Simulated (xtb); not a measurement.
# C7H9Cl3Hf (Hf(1,3-C5H3Me2)Cl3) at GFN2-xTB

Wanted: a structure relaxation of C7H9Cl3Hf (Hf(1,3-C5H3Me2)Cl3). 

The results are computed with xtb 6.7.1 later snapshot.

9 further runs of the same task are left out: 9 set aside as unsound or not needed.

**1. The structure to begin with**

C7H9Cl3Hf: 20 atoms, total charge 0, spin state singlet. SMILES: `C[c]12->[Hf+]345([Cl])([Cl])([Cl])<-[cH]1[cH]->3[c-]->4(C)[cH]->52`. The shape comes from GFN2-xTB, which is rough for such elements, and wasn't checked as a minimum. This is one conformer, not always the lowest. The run starts from this shape.

Some bond lengths: Hf1–C3 2.399 Å, C2–C3 1.501 Å, Hf1–C4 2.387 Å, C3–C4 1.424 Å, Hf1–C5 2.395 Å, C4–C5 1.422 Å, C5–C6 1.502 Å, Hf1–C7 2.409 Å, C5–C7 1.419 Å, Hf1–C8 2.410 Å, C3–C8 1.419 Å, C7–C8 1.423 Å, Hf1–Cl18 2.270 Å, Hf1–Cl19 2.271 Å, Hf1–Cl20 2.267 Å, C2–H9 1.089 Å. Some angles: Hf1–C3–C2 122.4°, Hf1–C3–C4 72.2°, Hf1–C3–C8 73.3°, C2–C3–C4 126.1°, C2–C3–C8 126.3°, C4–C3–C8 107.5°, C3–Hf1–C4 34.6°, C3–Hf1–C5 57.6°, C3–Hf1–C7 57.2°, C3–Hf1–C8 34.3°.

**2. A geometry optimisation at GFN2-xTB**

The input, coord:

```
$coord
      0.229734004971      0.475247223082     -2.892206936478  hf
      3.961791923017     -3.023524004879      1.133079784326  c
      1.918072016495     -1.059796205213      1.024231559547  c
     -0.731361804753     -1.525311338753      1.033774676477  c
     -2.013465391266      0.836921906074      1.022984340305  c
     -4.824395207125      1.227225939854      1.056413595450  c
     -0.151763905069      2.766993683461      1.023437874575  c
      2.269391000324      1.598519328821      1.022379627945  c
      5.650318907154     -2.364897758663      0.156677192993  h
      4.470336120415     -3.429909607980      3.090458104213  h
      3.330358835734     -4.777737869108      0.259591677740  h
     -1.614733178970     -3.356059111029      1.259181208622  h
     -5.402330147819      2.186715482372      2.786193300887  h
     -5.414651162151      2.391221643579     -0.542786034776  h
     -5.802725319105     -0.578520755793      0.955275453260  h
     -0.516348766293      4.766172745225      1.241002043303  h
      4.060303345893      2.557536439807      1.247030269641  h
      3.975246773024      0.457805050952     -4.982999920764  cl
     -1.763227857843      3.656790126502     -4.969601762541  cl
     -1.630569083895     -2.805392918313     -4.924134951982  cl
$end
```

Run with:

```sh
$ xtb coord -o vtight --chrg 0 --gfn2 > coord.out 2> xtb.err
```

Standard output:

```text
* xtb version 6.7.1
   ID    Z sym.   atoms
    1   72 hf     1
    2    6 c      2-8
    3    1 h      9-17
    4   17 cl     18-20

           -------------------------------------------------
          |                Calculation Setup                |
           -------------------------------------------------

          program call               : xtb coord -o vtight --chrg 0 --gfn2
          coordinate file            : coord
          omp threads                :                     1

           -------------------------------------------------
          |                 G F N 2 - x T B                 |
           -------------------------------------------------

      * Hamiltonian:
        H0-scaling (s, p, d)           1.850000    2.230000    2.230000
        zeta-weighting                 0.500000
      * Dispersion:
        s8                             2.700000
        a1                             0.520000
        a2                             5.000000
        s9                             5.000000
      * Repulsion:
        kExp                           1.500000    1.000000
        rExp                           1.000000
      * Coulomb:
        alpha                          2.000000
        third order                    shell-resolved
        anisotropic                    true
        a3                             3.000000
        a5                             4.000000
        cn-shift                       1.200000
        cn-exp                         4.000000
        max-rad                        5.000000

          ...................................................
          :                      SETUP                      :
          :.................................................:
          :  # basis functions                  77          :
          :  # atomic orbitals                  73          :
          :  # shells                           35          :
          :  # electrons                        62          :
          :  max. iterations                   250          :
          :  Hamiltonian                  GFN2-xTB          :
          :  restarted?                      false          :
          :  GBSA solvation                  false          :
          :  PC potential                    false          :
          :  electronic temp.          300.0000000     K    :
          :  accuracy                    1.0000000          :
          :  -> integral cutoff          0.2500000E+02      :
          :  -> integral neglect         0.1000000E-07      :
          :  -> SCF convergence          0.1000000E-05 Eh   :
          :  -> wf. convergence          0.1000000E-03 e    :
          :  Broyden damping             0.4000000          :
          :  net charge                          0          :
          :  unpaired electrons                  0          :
          ...................................................

 iter      E             dE          RMSdq      gap      omega  full diag
   1    -24.2272797 -0.242273E+02  0.196E+01    0.11       0.0  T
   2    -26.9542998 -0.272702E+01  0.194E+01    0.13       1.0  T
   3    -33.0755350 -0.612124E+01  0.108E+01    4.97       1.0  T
[... 17 lines of this table left out ...]
  21    -35.2534407  0.864972E-09  0.362E-04    2.13      61.8  T

   *** convergence criteria satisfied after 21 iterations ***

         #    Occupation            Energy/Eh            Energy/eV
      -------------------------------------------------------------
         1        2.0000           -1.0821046             -29.4456
       ...           ...                  ...                  ...
        25        2.0000           -0.4372247             -11.8975
        26        2.0000           -0.4371413             -11.8952
        27        2.0000           -0.4323709             -11.7654
[... 8 lines of this table left out ...]
        36                         -0.2850364              -7.7562
       ...                                ...                  ...
        73                          1.2576765              34.2231
      -------------------------------------------------------------
                  HL-Gap            0.0781274 Eh            2.1260 eV
             Fermi-level           -0.3548289 Eh           -9.6554 eV

 SCC (total)                   0 d,  0 h,  0 min,  0.050 sec
 SCC setup                      ...        0 min,  0.000 sec (  0.347%)
 Dispersion                     ...        0 min,  0.000 sec (  0.288%)
 classical contributions        ...        0 min,  0.000 sec (  0.052%)
 integral evaluation            ...        0 min,  0.005 sec (  9.506%)
 iterations                     ...        0 min,  0.034 sec ( 67.734%)
 molecular gradient             ...        0 min,  0.011 sec ( 21.681%)
 printout                       ...        0 min,  0.000 sec (  0.355%)

[... 3 lines left out ...]
         :: total energy             -34.903224509058 Eh    ::
[... 32 lines left out ...]
          :   energy convergence         0.1000000E-06 Eh   :
          :   grad. convergence          0.2000000E-03 Eh/α :
[... 26 lines left out ...]
 * total energy  :   -34.9032245 Eh     change       -0.1459895E-08 Eh
[... 16 lines left out ...]
 * total energy  :   -34.9032268 Eh     change       -0.2306296E-05 Eh
[... 18 lines left out ...]
 * total energy  :   -34.9032350 Eh     change       -0.8195546E-05 Eh
[... 16 lines left out ...]
 * total energy  :   -34.9032450 Eh     change       -0.1002634E-04 Eh
[... 18 lines left out ...]
 * total energy  :   -34.9032561 Eh     change       -0.1107991E-04 Eh
[... 18 lines left out ...]
 * total energy  :   -34.9032747 Eh     change       -0.1862419E-04 Eh
[... 16 lines left out ...]
 * total energy  :   -34.9032885 Eh     change       -0.1375477E-04 Eh
[... 16 lines left out ...]
 * total energy  :   -34.9032729 Eh     change        0.1558421E-04 Eh
[... 18 lines left out ...]
 * total energy  :   -34.9033038 Eh     change       -0.3085269E-04 Eh
[... 17 lines left out ...]
 * total energy  :   -34.9033101 Eh     change       -0.6289129E-05 Eh
[... 17 lines left out ...]
 * total energy  :   -34.9033143 Eh     change       -0.4232784E-05 Eh
[... 16 lines left out ...]
 * total energy  :   -34.9033148 Eh     change       -0.4689458E-06 Eh
[... 17 lines left out ...]
 * total energy  :   -34.9033166 Eh     change       -0.1860883E-05 Eh
[... 16 lines left out ...]
 * total energy  :   -34.9033174 Eh     change       -0.7460427E-06 Eh
[... 17 lines left out ...]
 * total energy  :   -34.9033188 Eh     change       -0.1478359E-05 Eh
[... 17 lines left out ...]
 * total energy  :   -34.9033175 Eh     change        0.1292777E-05 Eh
[... 17 lines left out ...]
 * total energy  :   -34.9033192 Eh     change       -0.1657207E-05 Eh
[... 17 lines left out ...]
 * total energy  :   -34.9033195 Eh     change       -0.2612745E-06 Eh
[... 15 lines left out ...]
 * total energy  :   -34.9033197 Eh     change       -0.2213044E-06 Eh
[... 16 lines left out ...]
 * total energy  :   -34.9033203 Eh     change       -0.5665955E-06 Eh
[... 26 lines left out ...]
 * total energy  :   -34.9033207 Eh     change       -0.4042767E-06 Eh
[... 17 lines left out ...]
 * total energy  :   -34.9033209 Eh     change       -0.2207648E-06 Eh
[... 15 lines left out ...]
 * total energy  :   -34.9033211 Eh     change       -0.2596114E-06 Eh
[... 15 lines left out ...]
 * total energy  :   -34.9033214 Eh     change       -0.2692355E-06 Eh
[... 16 lines left out ...]
 * total energy  :   -34.9033214 Eh     change        0.6508010E-08 Eh
[... 15 lines left out ...]
 * total energy  :   -34.9033217 Eh     change       -0.2536163E-06 Eh
[... 15 lines left out ...]
 * total energy  :   -34.9033220 Eh     change       -0.3658695E-06 Eh
[... 16 lines left out ...]
 * total energy  :   -34.9033220 Eh     change       -0.7039738E-08 Eh
[... 16 lines left out ...]
 * total energy  :   -34.9033224 Eh     change       -0.4148088E-06 Eh
[... 17 lines left out ...]
 * total energy  :   -34.9033233 Eh     change       -0.8305897E-06 Eh
[... 16 lines left out ...]
 * total energy  :   -34.9033240 Eh     change       -0.7110392E-06 Eh
[... 16 lines left out ...]
 * total energy  :   -34.9033246 Eh     change       -0.5695633E-06 Eh
[... 16 lines left out ...]
 * total energy  :   -34.9033249 Eh     change       -0.3040628E-06 Eh
[... 16 lines left out ...]
 * total energy  :   -34.9033250 Eh     change       -0.1365933E-06 Eh
[... 16 lines left out ...]
 * total energy  :   -34.9033250 Eh     change        0.4010762E-07 Eh
[... 16 lines left out ...]
 * total energy  :   -34.9033250 Eh     change       -0.8190373E-07 Eh
[... 4 lines left out ...]
   *** GEOMETRY OPTIMIZATION CONVERGED AFTER 36 ITERATIONS ***
[... 2 lines left out ...]
 total energy gain   :        -0.0001005 Eh       -0.0631 kcal/mol
[... 15 lines left out ...]
 final structure:
[... 38 lines left out ...]
          |                Final Singlepoint                |
[... 18 lines left out ...]
          :  -> SCF convergence          0.1000000E-05 Eh   :
          :  -> wf. convergence          0.1000000E-03 e    :
[... 10 lines left out ...]
   *** convergence criteria satisfied after 3 iterations ***
[... 28 lines left out ...]
         :: total energy             -34.903325038248 Eh    ::
[... 13 lines left out ...]
           -------------------------------------------------
          |                Property Printout                |
           -------------------------------------------------

    * Orbital Energies and Occupations

         #    Occupation            Energy/Eh            Energy/eV
      -------------------------------------------------------------
         1        2.0000           -1.0816879             -29.4342
       ...           ...                  ...                  ...
        19        2.0000           -0.4764529             -12.9649
        20        2.0000           -0.4735588             -12.8862
        21        2.0000           -0.4677541             -12.7282
[... 20 lines of this table left out ...]
        42                          0.0379695               1.0332
       ...                                ...                  ...
        73                          1.2556889              34.1690
      -------------------------------------------------------------
                  HL-Gap            0.0784180 Eh            2.1339 eV
             Fermi-level           -0.3549102 Eh           -9.6576 eV

     #   Z          covCN         q      C6AA      α(0)
     1  72          6.028     1.032   130.681    16.678
     2   6          3.761    -0.115    22.740     6.798
     3   6          3.804    -0.030    21.114     6.542
[... 16 lines of this table left out ...]
    20  17          0.732    -0.368   110.805    16.101

 Mol. C6AA /au·bohr⁶  :       7874.543161
 Mol. C8AA /au·bohr⁸  :     345553.203555
 Mol. α(0) /au        :        132.066618

Wiberg/Mayer (AO) data.
largest (>0.10) Wiberg bond orders for each atom

 ---------------------------------------------------------------------------
     #   Z sym  total        # sym  WBO       # sym  WBO       # sym  WBO
 ---------------------------------------------------------------------------
     1  72      4.049 --    20      0.869    18      0.864    19      0.864
                             4      0.261     7      0.253     8      0.253
                             3      0.235     5      0.234
     2   6      3.989 --     3      1.000    11      0.971     9      0.966
                            10      0.965
     3   6      3.981 --     8      1.269     4      1.248     2      1.000
                             1      0.235
     4   6      3.973 --     5      1.250     3      1.248    12      0.929
                             1      0.261
     5   6      3.981 --     7      1.269     4      1.250     6      1.001
                             1      0.234
     6   6      3.989 --     5      1.001    15      0.972    13      0.965
                            14      0.965
     7   6      3.976 --     5      1.269     8      1.260    16      0.933
                             1      0.253
     8   6      3.976 --     3      1.269     7      1.260    17      0.933
                             1      0.253
     9   1      0.993 --     2      0.966
    10   1      0.995 --     2      0.965
    11   1      0.994 --     2      0.971
[... 8 lines of this table left out ...]
    20  17      1.097 --     1      0.869
 ---------------------------------------------------------------------------

Topologies differ in total number of bonds
Writing topology from bond orders to xtbtopo.mol

molecular dipole:
                 x           y           z       tot (Debye)
 q only:       -0.090      -0.125       2.676
   full:       -0.057      -0.068       2.212       5.628
molecular quadrupole (traceless):
                xx          xy          yy          xz          yz          zz
 q only:        9.650      -2.515       5.844       0.748       0.946     -15.493
  q+dip:        7.634      -1.233       5.786       0.532       0.592     -13.420
   full:        7.374      -1.396       5.257       0.517       0.579     -12.631

           -------------------------------------------------
          |                Geometry Summary                 |
           -------------------------------------------------

      molecular mass/u    :      377.9904095
   center of mass at/Å    :        0.0993216       0.1727445      -1.3316843
  moments of inertia/u·Å² :        0.7530314E+03   0.8066411E+03   0.1004121E+04
rotational constants/cm⁻¹ :        0.2238636E-01   0.2089855E-01   0.1678845E-01

 * 19 selected distances

     #   Z          #   Z                                           value/Å
     2   6          3   6                                         1.5012947
     3   6          4   6                                         1.4232735
     4   6          5   6                                         1.4229102
     5   6          6   6                                         1.5012199
     5   6          7   6                                         1.4191596
     3   6          8   6                                         1.4190704
     7   6          8   6                                         1.4223772
     2   6          9   1                                         1.0899245
     2   6         10   1                                         1.0914265
     2   6         11   1                                         1.0892606
     4   6         12   1                                         1.0823619
     6   6         13   1                                         1.0913777
     6   6         14   1                                         1.0900460
     6   6         15   1                                         1.0890429
     7   6         16   1                                         1.0816467 (min)
     8   6         17   1                                         1.0816683
     1  72         18  17                                         2.2700455
     1  72         19  17                                         2.2701206 (max)
     1  72         20  17                                         2.2673893

 * 3 distinct bonds (by element types)

   Z      Z             #   av. dist./Å        max./Å        min./Å
   1 H    6 C           9     1.0874172     1.0914265     1.0816467
   6 C    6 C           7     1.4441865     1.5012947     1.4190704
  17 Cl  72 Hf          3     2.2691851     2.2701206     2.2673893

optimized geometry written to: xtbopt.coord

           -------------------------------------------------
          | TOTAL ENERGY              -34.903325038248 Eh   |
          | GRADIENT NORM               0.000030109318 Eh/α |
          | HOMO-LUMO GAP               2.133861563019 eV   |
           -------------------------------------------------

------------------------------------------------------------------------
------------------------------------------------------------------------
 total:
 * wall-time:     0 d,  0 h,  0 min,  1.018 sec
 *  cpu-time:     0 d,  0 h,  0 min,  1.018 sec
 * ratio c/w:     0.999 speedup
 SCF:
 * wall-time:     0 d,  0 h,  0 min,  0.050 sec
 *  cpu-time:     0 d,  0 h,  0 min,  0.050 sec
 * ratio c/w:     0.999 speedup
 ANC optimizer:
 * wall-time:     0 d,  0 h,  0 min,  0.954 sec
 *  cpu-time:     0 d,  0 h,  0 min,  0.954 sec
 * ratio c/w:     1.000 speedup
```

Standard error:

```text
normal termination of xtb
```

Run time: 1.1 s. Hardware: 1 thread of Arm Neoverse N1, shared host.

Step by step:

```csv
step,energy from the first frame kept (eV)
0,0.0000
2,-0.0003
4,-0.0009
6,-0.0017
8,-0.0022
10,-0.0024
12,-0.0025
14,-0.0026
16,-0.0026
18,-0.0026
20,-0.0026
22,-0.0026
24,-0.0026
26,-0.0027
28,-0.0027
30,-0.0027
32,-0.0027
34,-0.0027
35,-0.0027
```

After the run. Some bond lengths: Hf1–C3 2.395 Å, C2–C3 1.501 Å, Hf1–C4 2.387 Å, C3–C4 1.423 Å, Hf1–C5 2.399 Å, C4–C5 1.423 Å, C5–C6 1.501 Å, Hf1–C7 2.412 Å, C5–C7 1.419 Å, Hf1–C8 2.411 Å, C3–C8 1.419 Å, C7–C8 1.422 Å, Hf1–Cl18 2.270 Å, Hf1–Cl19 2.270 Å, Hf1–Cl20 2.267 Å, C2–H9 1.090 Å. Some angles: Hf1–C3–C2 122.0°, Hf1–C3–C4 72.4°, Hf1–C3–C8 73.4°, C2–C3–C4 126.2°, C2–C3–C8 126.2°, C4–C3–C8 107.5°, C3–Hf1–C4 34.6°, C3–Hf1–C5 57.6°, C3–Hf1–C7 57.2°, C3–Hf1–C8 34.3°.

**3. Summary of results**

At GFN2-xTB:

| quantity | value |
| --- | --- |
| total energy at the end | -34.90333 Eh |
| dipole moment | 5.63 D |
| HOMO energy | -10.72 eV |
| LUMO energy | -8.59 eV |
| HOMO–LUMO gap | 2.13 eV |
| dispersion energy | -55.36 kJ/mol |
| mean polarisability (D4 model) | 132.1 bohr³ |

In words: At the final geometry: Some bond lengths: Hf1–C3 2.395 Å, C2–C3 1.501 Å, Hf1–C4 2.387 Å, C3–C4 1.423 Å, Hf1–C5 2.399 Å, C4–C5 1.423 Å, C5–C6 1.501 Å, Hf1–C7 2.412 Å, C5–C7 1.419 Å, Hf1–C8 2.411 Å, C3–C8 1.419 Å, C7–C8 1.422 Å, Hf1–Cl18 2.270 Å, Hf1–Cl19 2.270 Å, Hf1–Cl20 2.267 Å, C2–H9 1.090 Å. Some angles: Hf1–C3–C2 122.0°, Hf1–C3–C4 72.4°, Hf1–C3–C8 73.4°, C2–C3–C4 126.2°, C2–C3–C8 126.2°, C4–C3–C8 107.5°, C3–Hf1–C4 34.6°, C3–Hf1–C5 57.6°, C3–Hf1–C7 57.2°, C3–Hf1–C8 34.3°. The optimisation took 36 steps and changed the energy by -0.003 eV.
